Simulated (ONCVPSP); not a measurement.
# Pseudopotential generation for nickel: ONCV, PBE

Aim: build the potential from the settings below, then test how well it stands in for the atom: other configurations, scattering, ghost states and the plane-wave cutoff that it needs.

Program: ONCVPSP 4.0.1.1 (patched build). Reference atom: PBE, scalar-relativistic, spherical and spin-unpolarised. All values are calculated.

### 1 The atom and the settings

The settings as typed:

```
element                 : nickel (Ni, Z = 28)
type                    : optimised norm-conserving Vanderbilt (ONCV)
frozen core             : [Ar]
valence charge          : 10
reference configuration : 3d8 4s2
partial waves           : 4s: rc 2.25 bohr, ncon 3, nbas 6, qcut 3.1 1/bohr, 1 projector; p scattering state at 0.38 Ha: rc 2.25 bohr, ncon 5, nbas 10, qcut 3.9 1/bohr, 2 projectors, debl 2.9 Ha; 3d: rc 1.05 bohr, ncon 4, nbas 9, qcut 15.2 1/bohr, 2 projectors, debl 3.8 Ha
local potential         : polynomial inside 0.95 bohr (lpopt 3, dvloc0 0 Ha)
core correction         : Teter function, fcfact 1.75, rcfact 1.3
```

An earlier all-electron run gives the scale for the radii.

All-electron outer shells of the reference configuration (PBE, scalar-relativistic, ld1.x):

```
shell  level (eV)  outermost node (bohr)  outermost maximum (bohr)
   3p      -71.39                   0.27                      0.65
   3d       -8.87                      –                      0.63
   4s       -5.64                   0.92                      2.24
   4p       -1.22                   1.00                      3.17
```

### 2 The generation run

The input, Ni.dat:

```
# ATOM AND REFERENCE CONFIGURATION
# atsym  z   nc   nv     iexc    psfile
  Ni 28.00    5    2        4      upf
#
#   n    l    f
    1    0    2.00
    2    0    2.00
    2    1    6.00
    3    0    2.00
    3    1    6.00
    3    2    8.00
    4    0    2.00
#
# PSEUDOPOTENTIAL AND OPTIMIZATION
# lmax
    2
#
#   l,   rc,      ep,       ncon, nbas, qcut
    0    2.25    0.00    3    6    3.10
    1    2.25    0.38    5   10    3.90
    2    1.05    0.00    4    9   15.20
#
# LOCAL POTENTIAL
# lloc, lpopt,  rc(5),   dvloc0
    4    3    0.95    0.00
#
# VANDERBILT-KLEINMAN-BYLANDER PROJECTORs
# l, nproj, debl
    0    1    0.30
    1    2    2.90
    2    2    3.80
#
# MODEL CORE CHARGE
# icmod, fcfact, rcfact
    3    1.75    1.30
#
# LOG DERIVATIVE ANALYSIS
# epsh1, epsh2, depsh
   -2.00    5.00    0.02
#
# OUTPUT GRID
# rlmax, drl
    6.00    0.01
#
# TEST CONFIGURATIONS
# ncnf
    4
# nvcnf
#   n    l    f
    2
    3    2    8.00
    4    0    1.00
#
    2
    3    2    8.00
    4    0    0.00
#
    2
    3    2    7.00
    4    0    0.00
#
    2
    3    2    8.00
    4    0    1.50
#
```

Command:

```
$ oncvpsp.x < Ni.dat > Ni.out
```

The output, Ni.out (without the consistency checks and plot data):

```text
ONCVPSP  (Optimized Norm-Conservinng Vanderbilt PSeudopotential)
scalar-relativistic version 4.0.1.1, modified

#   n    l    f        energy (Ha)
    1    0    2.00    -3.0179302E+02
    2    0    2.00    -3.6081658E+01
    2    1    6.00    -3.1041524E+01
    3    0    2.00    -4.0813551E+00
    3    1    6.00    -2.6234603E+00
    3    2    8.00    -3.2611809E-01
    4    0    2.00    -2.0737762E-01

Reference configufation results
  iterations    31
  all-electron total energy (Ha)   -1.52053716D+03

Begin loop to  construct optimized pseudo wave functions
and semi-local pseudopoentials for all angular momenta

Calculating optimized projector #   1

 for l=   0

    Fraction of norm inside rc  0.353894
    Optimizing pswf for qcut=   3.09 a_B^-1,  ecut=   4.79 Ha
    Residual kinetic energy error=  4.86D-04 Ha

    Energy error per electron        Cutoff
         Ha          eV             Ha
         0.01000     0.27211        2.49
         0.00100     0.02721        4.24
         0.00010     0.00272       14.08
         0.00001     0.00027       25.92

WARNING wellstate: moderately localized bound state found for n= 4 l=  1
WARNING scattering state with energy  0.05000000
WARNING will be used for the first projector

   Wellstate for l =  1  n =  4
     eigenvalue =   0.0500
     asymptotic potential =   0.5500
     half-point radius =  4.5411

   Wellstate for l =  1  n =  6
     eigenvalue =   2.9500
     asymptotic potential =   3.4500
     half-point radius =  3.7249

Calculating optimized projector #   1

 for l=   1

    Fraction of norm inside rc  0.268626
    Optimizing pswf for qcut=   3.89 a_B^-1,  ecut=   7.57 Ha
    Residual kinetic energy error=  2.61D-05 Ha

    Energy error per electron        Cutoff
         Ha          eV             Ha
         0.01000     0.27211        1.23
         0.00100     0.02721        4.31
         0.00010     0.00272        6.54
         0.00001     0.00027       10.63

Calculating optimized projector #   2

 for l=   1

    Fraction of norm inside rc  0.166813
    Optimizing pswf for qcut=   3.89 a_B^-1,  ecut=   7.57 Ha
    Residual kinetic energy error=  8.01D-03 Ha

    Energy error per electron        Cutoff
         Ha          eV             Ha
         0.01000     0.27211        7.28
         0.00100     0.02721       12.77
         0.00010     0.00272       72.11
         0.00001     0.00027       84.36

   Wellstate for l =  2  n =  5
     eigenvalue =   3.4739
     asymptotic potential =   3.9739
     half-point radius =  2.6028

Calculating optimized projector #   1

 for l=   2

    Fraction of norm inside rc  0.635555
    Optimizing pswf for qcut=  15.18 a_B^-1,  ecut= 115.24 Ha
    Residual kinetic energy error=  2.07D-06 Ha

    Energy error per electron        Cutoff
         Ha          eV             Ha
         0.01000     0.27211       73.85
         0.00100     0.02721       88.18
         0.00010     0.00272       99.48
         0.00001     0.00027      108.11

Calculating optimized projector #   2

 for l=   2

    Fraction of norm inside rc  0.066193
    Optimizing pswf for qcut=  15.18 a_B^-1,  ecut= 115.24 Ha
    Residual kinetic energy error=  4.71D-06 Ha

    Energy error per electron        Cutoff
         Ha          eV             Ha
         0.01000     0.27211       71.45
         0.00100     0.02721       88.49
         0.00010     0.00272      101.38
         0.00001     0.00027      111.53

Construct Vanderbilt / Kleinmman-Bylander projectors

B matrix Hermiticity error, ll=   1
   1   2   -1.1540E-04

  Orthonormal projector coefficients  5.5897E+00  5.1748E-01

B matrix Hermiticity error, ll=   2
   1   2   -4.3946E-04

  Orthonormal projector coefficients -1.7963E+01 -4.2848E+00

Model core correction analysis
  based on d2Exc/dn_idn_j

d2excae - all-electron derivatives

   -2.657990D-02   -6.554948D-03
   -6.553522D-03   -3.205955D-02

d2excps - pseudofunction derivatives with no core correction

   -4.638455D-02   -7.360884D-03
   -7.359040D-03   -3.280571D-02

rms 2nd derivative error    9.925715E-03

rmatch, rhocmatch    1.0387    4.9199

Teter function model core charge with specified parameters

d2excps - pseudofunction derivatives with core correction

   -4.111713D-02   -7.150851D-03
   -7.149132D-03   -3.261519D-02

rms 2nd derivative error    7.286112E-03

Pseudoatom total energy  -38.267250

Diagnostic tests using Vanderbilt-Kleinman-Bylander pseudopotentials
  1 or more projectors used as specified by nproj input data

   l    rcore       rmatch      e in        delta e   norm test  slope test

   0   2.2607165   2.3293568  -0.2073776   0.0000172   1.0000224   1.0010118

   1   2.2607165   2.3293568   0.0500000   0.0000013   1.0000346   1.0000346
   1   2.2607165   2.3293568   2.9500000   0.0000302   1.0002649   1.0002649

   2   1.0512465   1.0831647  -0.3261181  -0.0000045   1.0001242   1.0001307
   2   1.0512465   1.0831647   3.4738819   0.0000653   1.0003683   1.0003683

 Testing for bound ghosts
   n   l    E NL Schr. Eq   E Basis Diag.   E Cutoff

       0                       -2.920011     14.79  WARNING - GHOST(-)
   1   0       -0.207360       -0.202790     14.79

   2   1       -0.045030       -0.015732     97.39

   3   2       -0.326123       -0.310692    400.81

 Testing for highly-localized positive-energy ghosts
       l    <radius>/rc     E Basis Diag.   E Cutoff

       1        0.389772        3.875209     97.39  WARNING - GHOST(+)

Test configuration 0

   n   l     f        eae           eps        diff
   1   0  2.0000 -301.79302479
   2   0  2.0000  -36.08165790
   2   1  6.0000  -31.04152425
   3   0  2.0000   -4.08135507
   3   1  6.0000   -2.62346029
   3   2  8.0000   -0.32611809   -0.32612260   -4.51D-06
   4   0  2.0000   -0.20737762   -0.20736045    1.72D-05

    Total energies and differences
      AE_ref= -1.52053716D+03  AE_tst= -1.52053716D+03  dif=  0.00D+00
      PS_ref= -3.82672502D+01  PS_tst= -3.82672502D+01  dif=  2.27D-13
      PSP excitation error= -2.27D-13

Test configuration 1

   n   l     f        eae           eps        diff
   1   0  2.0000 -302.12970706
   2   0  2.0000  -36.41105929
   2   1  6.0000  -31.37153017
   3   0  2.0000   -4.41610021
   3   1  6.0000   -2.95872329
   3   2  8.0000   -0.65871516   -0.65688748    1.83D-03
   4   0  1.0000   -0.48450941   -0.48426094    2.48D-04

    Total energies and differences
      AE_ref= -1.52053716D+03  AE_tst= -1.52019455D+03  dif=  3.43D-01
      PS_ref= -3.82672502D+01  PS_tst= -3.79246792D+01  dif=  3.43D-01
      PSP excitation error=  4.02D-05

Test configuration 2

   n   l     f        eae           eps        diff
   1   0  2.0000 -302.52322818
   2   0  2.0000  -36.79354193
   2   1  6.0000  -31.75492161
   3   0  2.0000   -4.80484065
   3   1  6.0000   -3.34774717
   3   2  8.0000   -1.04241554   -1.03755601    4.86D-03

    Total energies and differences
      AE_ref= -1.52053716D+03  AE_tst= -1.51955692D+03  dif=  9.80D-01
      PS_ref= -3.82672502D+01  PS_tst= -3.72878390D+01  dif=  9.79D-01
      PSP excitation error=  8.31D-04

Test configuration 3

   n   l     f        eae           eps        diff
   1   0  2.0000 -303.27509033
   2   0  2.0000  -37.56643301
   2   1  6.0000  -32.52586860
   3   0  2.0000   -5.53382286
   3   1  6.0000   -4.06840434
   3   2  7.0000   -1.72953876   -1.73628935   -6.75D-03

    Total energies and differences
      AE_ref= -1.52053716D+03  AE_tst= -1.51818005D+03  dif=  2.36D+00
      PS_ref= -3.82672502D+01  PS_tst= -3.59111597D+01  dif=  2.36D+00
      PSP excitation error=  1.02D-03

Test configuration 4

   n   l     f        eae           eps        diff
   1   0  2.0000 -301.95350152
   2   0  2.0000  -36.23898583
   2   1  6.0000  -31.19911405
   3   0  2.0000   -4.24116771
   3   1  6.0000   -2.78353823
   3   2  8.0000   -0.48517098   -0.48439124    7.80D-04
   4   0  1.5000   -0.34100907   -0.34095395    5.51D-05

    Total energies and differences
      AE_ref= -1.52053716D+03  AE_tst= -1.52040054D+03  dif=  1.37D-01
      PS_ref= -3.82672502D+01  PS_tst= -3.81306269D+01  dif=  1.37D-01
      PSP excitation error=  4.89D-07
```

Run time: 5 s. Hardware: 1 thread of Intel Xeon Platinum 8259CL at 2.50GHz, shared host.

The projector energies used in the p channel were 0.050, 2.950 Ha; the program set a typed value aside.

Partial waves on a coarse radial grid (AE all-electron, PS pseudo):

```tsv
r (bohr)	3d AE	3d PS	4s AE	4s PS
0.113	0.1227	0.0367	0.1156	0.0157
0.225	0.4330	0.2380	0.1175	0.0329
0.338	0.7170	0.5841	-0.0845	0.0533
0.450	0.8935	0.8962	-0.2337	0.0777
0.563	0.9715	1.0445	-0.2745	0.1069
0.675	0.9780	1.0373	-0.2294	0.1407
0.788	0.9419	0.9638	-0.1341	0.1792
0.900	0.8842	0.8871	-0.0190	0.2214
1.013	0.8167	0.8166	0.0998	0.2670
1.125	0.7479	0.7478	0.2102	0.3146
1.238	0.6804	0.6803	0.3091	0.3640
1.350	0.6174	0.6174	0.3929	0.4133
1.463	0.5588	0.5587	0.4631	0.4620
1.575	0.5057	0.5056	0.5191	0.5077
1.688	0.4571	0.4570	0.5632	0.5495
1.800	0.4136	0.4135	0.5960	0.5849
1.913	0.3740	0.3740	0.6196	0.6129
2.025	0.3387	0.3386	0.6346	0.6319
2.138	0.3066	0.3065	0.6427	0.6422
2.250	0.2779	0.2778	0.6448	0.6448
2.363	0.2517	0.2517	0.6417	0.6417
2.475	0.2284	0.2283	0.6345	0.6345
2.588	0.2070	0.2070	0.6237	0.6237
2.700	0.1879	0.1879	0.6101	0.6101
2.813	0.1705	0.1705	0.5941	0.5941
2.925	0.1548	0.1548	0.5765	0.5765
```

Densities times 4π (e/bohr³); a dash where the program caps the true core:

```tsv
r (bohr)	pseudo valence	true core	model core
0.113	0.8824	–	8.421
0.338	23.94	119.3	7.055
0.563	27.61	38.5	4.922
0.788	12.08	17.09	2.821
1.013	5.339	5.636	1.295
1.238	2.589	1.682	0.456
1.463	1.366	0.4892	0.1129
1.688	0.7985	0.1422	0.01601
1.913	0.511	0.0418	0.0005438
2.138	0.3449	0.01246	0.0001173
2.363	0.2383	0.003762	0.0001323
2.588	0.1674	0.001151	1.124e-05
2.813	0.1186	0.000356	4.183e-06
```

### 3 The configuration tests of the same run

Excitation and ionisation energies from 3d8 4s2, with the error of the potential.

| valence configuration | charge | ΔE all-electron (eV) | error AE − PS (meV) |
| --- | --- | --- | --- |
| 3d8 4s1 | +1 | 9.323 | +1.1 |
| 3d8 4s0 | +2 | 26.674 | +23 |
| 3d7 4s0 | +3 | 64.140 | +28 |
| 3d8 4s1.5 | +0.5 | 3.718 | 0.0 |

### 4 Logarithmic derivatives

Taken from the files of the generation run. The phase is arctan(r·R′/R) of the radial function R, unwrapped, with energies in Ha. A pole is an energy at which the radial function vanishes at the test radius. The pseudo phase is shifted by a multiple of π to meet the all-electron one at the reference energy. Levels narrower than the energy grid can be missing from the poles. The last column is the largest difference on the grid between −0.5 and +0.5 Ha.

| channel | radius (bohr) | reference (Ha) | poles AE | poles PS | window around the reference with phases within 0.05 rad (Ha) | largest difference near zero (rad) |
| --- | --- | --- | --- | --- | --- | --- |
| s | 2.29 | -0.21 | 1.10 | 1.02, 4.52 | below 1.6 | 0.004 |
| p | 2.29 | 0.05 | 1.70 | 1.69, 3.88 | below 3.4 | 0.004 |
| d | 1.06 | -0.33 | 1.58 | 1.58 | the whole range | 0.000 |

Phases (rad) along the scan:

```tsv
E (Ha)	s AE	s PS	p AE	p PS
-1.98	1.230	1.229	1.279	1.269
-1.62	1.160	1.158	1.230	1.222
-1.26	1.036	1.033	1.157	1.151
-0.90	0.768	0.764	1.034	1.028
-0.54	0.058	0.054	0.777	0.773
-0.18	-0.870	-0.869	0.137	0.136
0.18	-1.262	-1.264	-0.764	-0.764
0.54	-1.431	-1.437	-1.194	-1.196
0.90	-1.529	-1.541	-1.380	-1.383
1.26	-1.601	-1.625	-1.484	-1.487
1.62	-1.667	-1.717	-1.556	-1.559
1.98	-1.741	-1.868	-1.617	-1.619
2.34	-1.849	-2.327	-1.678	-1.680
2.70	-2.060	-3.871	-1.754	-1.754
3.06	-2.679	-4.396	-1.874	-1.875
3.42	-3.833	-4.547	-2.144	-2.192
3.78	-4.290	-4.622	-3.036	-4.267
4.14	-4.455	-4.671	-4.061	-5.889
4.50	-4.540	-4.711	-4.373	-7.250
4.86	-4.592	-4.747	-4.498	-7.534
```

### 5 Convergence and ghost test

Read off the output, the cutoffs (Ha) at which the residual kinetic energy of the hardest occupied pseudo-wave falls to 1 and 0.1 mHa per electron: 88 Ha and 99 Ha.

The program's own ghost test: GHOST(-) flagged for s at -79.5 eV; GHOST(+) flagged for p at 105.4 eV.

Cutoff (Ha) at which the first wave of each channel reaches a given error (Ha per electron):

```tsv
error	s	p	d
1.0e-02	2.5	1.2	73.8
3.2e-03	3.4	2.0	81.2
1.0e-03	4.2	4.3	88.2
3.2e-04	5.9	5.5	93.9
1.0e-04	14.1	6.5	99.5
3.2e-05	17.7	7.5	104.0
1.0e-05	25.9	10.6	108.1
```

### 6 What came out

```
                                                quantity                 value
  cutoffs for 1 and 0.1 mHa per electron, occupied waves       88 Ha and 99 Ha
                                            bound ghosts        s at -79.46 eV
                                          GHOST(+) flags           p at 105 eV
                            largest test error (AE − PS)  +28 meV, for 3d7 4s0
largest phase difference near zero energy, channels read             0.004 rad
 rms error of d²Exc/dn², without and with the model core     9.93 and 7.29 mHa
                 projector energies reset by the program    p: 0.050, 2.950 Ha
```

In words: A bound ghost (s) makes it unfit for use: electrons can fall into a state that the atom doesn't have. By total energies transferability is fair: the largest error is 28 meV on 64.1 eV, for 3d7 4s0. That test lies far up in energy; among those under 40 eV, nearer to bonding, the largest error is 23 meV. It counts as very hard, with 88 Ha needed at the looser tolerance. At the looser tolerance the 3d wave is the slowest; 4s needs 4 Ha. Near zero energy the phases of the channels with partial waves agree within 0.004 rad. The program also flags highly localised states, GHOST(+) (p). All of this concerns the isolated atom, not yet a solid.
